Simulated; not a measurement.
# Si5F: the cost of one run

Program: an electronic-structure code. Level of theory: DFT PBE, scalar-relativistic, plane waves, PAW. These are calculated values, not measurements.

## 1. The starting structure

The structure is trigonal, space group P-3m1 (No. 164). Conventional cell: a = 3.840 Å, b = 3.840 Å, c = 30.566 Å, α = 90.00°, β = 90.00°, γ = 120.00°. Around Si (site symmetry 3m) lie 4 Si at 2.35 Å. F (site symmetry 3m) has 1 Si at 1.62 Å as nearest neighbours.

As a file:

```xyz
12
Lattice="3.8403 0.0000 0.0000 1.9201 3.3258 0.0000 0.0000 0.0000 30.5663" Properties=species:S:1:pos:R:3 pbc="T T T"
Si    1.9201    1.1086    8.6200
Si    0.0000    2.2172    9.4039
Si    0.0000    2.2172   11.7556
Si    0.0000    0.0000   12.5395
Si    0.0000    0.0000   14.8912
Si    1.9201    1.1086   15.6751
Si    1.9201    1.1086   18.0268
Si    0.0000    2.2172   18.8107
Si    0.0000    2.2172   21.1624
Si    0.0000    0.0000   21.9463
F     0.0000    0.0000   23.5663
F     1.9201    1.1086    7.0000
```

## 2. Relaxing the atoms: Si10F2 slab, no spin

Contents of input.yaml:

```yaml
crystal:
  lattice:
    - [3.8402969286, 0.0, 0.0]
    - [1.9201484643, 3.3257946983, 0.0]
    - [0.0, 0.0, 30.5662545759]
  atoms:
    - { symbol: Si, position: [0.3333333333, 0.3333333333, 0.2820103451] }
    - { symbol: Si, position: [-0.3333333333, 0.6666666667, 0.3076561868] }
    - { symbol: Si, position: [-0.3333333333, 0.6666666667, 0.3845937121] }
    - { symbol: Si, position: [0.0, 0.0, 0.4102395538] }
    - { symbol: Si, position: [0.0, 0.0, 0.4871770791] }
    - { symbol: Si, position: [0.3333333333, 0.3333333333, 0.5128229209] }
    - { symbol: Si, position: [0.3333333333, 0.3333333333, 0.5897604462] }
    - { symbol: Si, position: [-0.3333333333, 0.6666666667, 0.6154062879] }
    - { symbol: Si, position: [-0.3333333333, 0.6666666667, 0.6923438132] }
    - { symbol: Si, position: [0.0, 0.0, 0.7179896549] }
    - { symbol: F, position: [0.0, 0.0, 0.770989279] }
    - { symbol: F, position: [0.3333333333, 0.3333333333, 0.229010721] }
scf:
  occupations: { method: fixed }
output:
  forces: true
  write_density: true
  write_potential: true
  elf: true
  volumetric_format: npy
hamiltonian:
  xc: pbe
kpoints:
  mp_grid: { grid: [8, 8, 1] }
relax:
  f_tol: 0.003
  max_steps: 40
```

Command:

```bash
dft run input.yaml --threads 4 --pin off --max-ram 10240MiB --backend cpu --events-out ev --progress --plain --runs-dir out
```

What time and memory should one allow on 4 threads of Intel Xeon Platinum 8488C (Sapphire Rapids), shared host?

About 13 s, with a peak of 0.86 GiB.
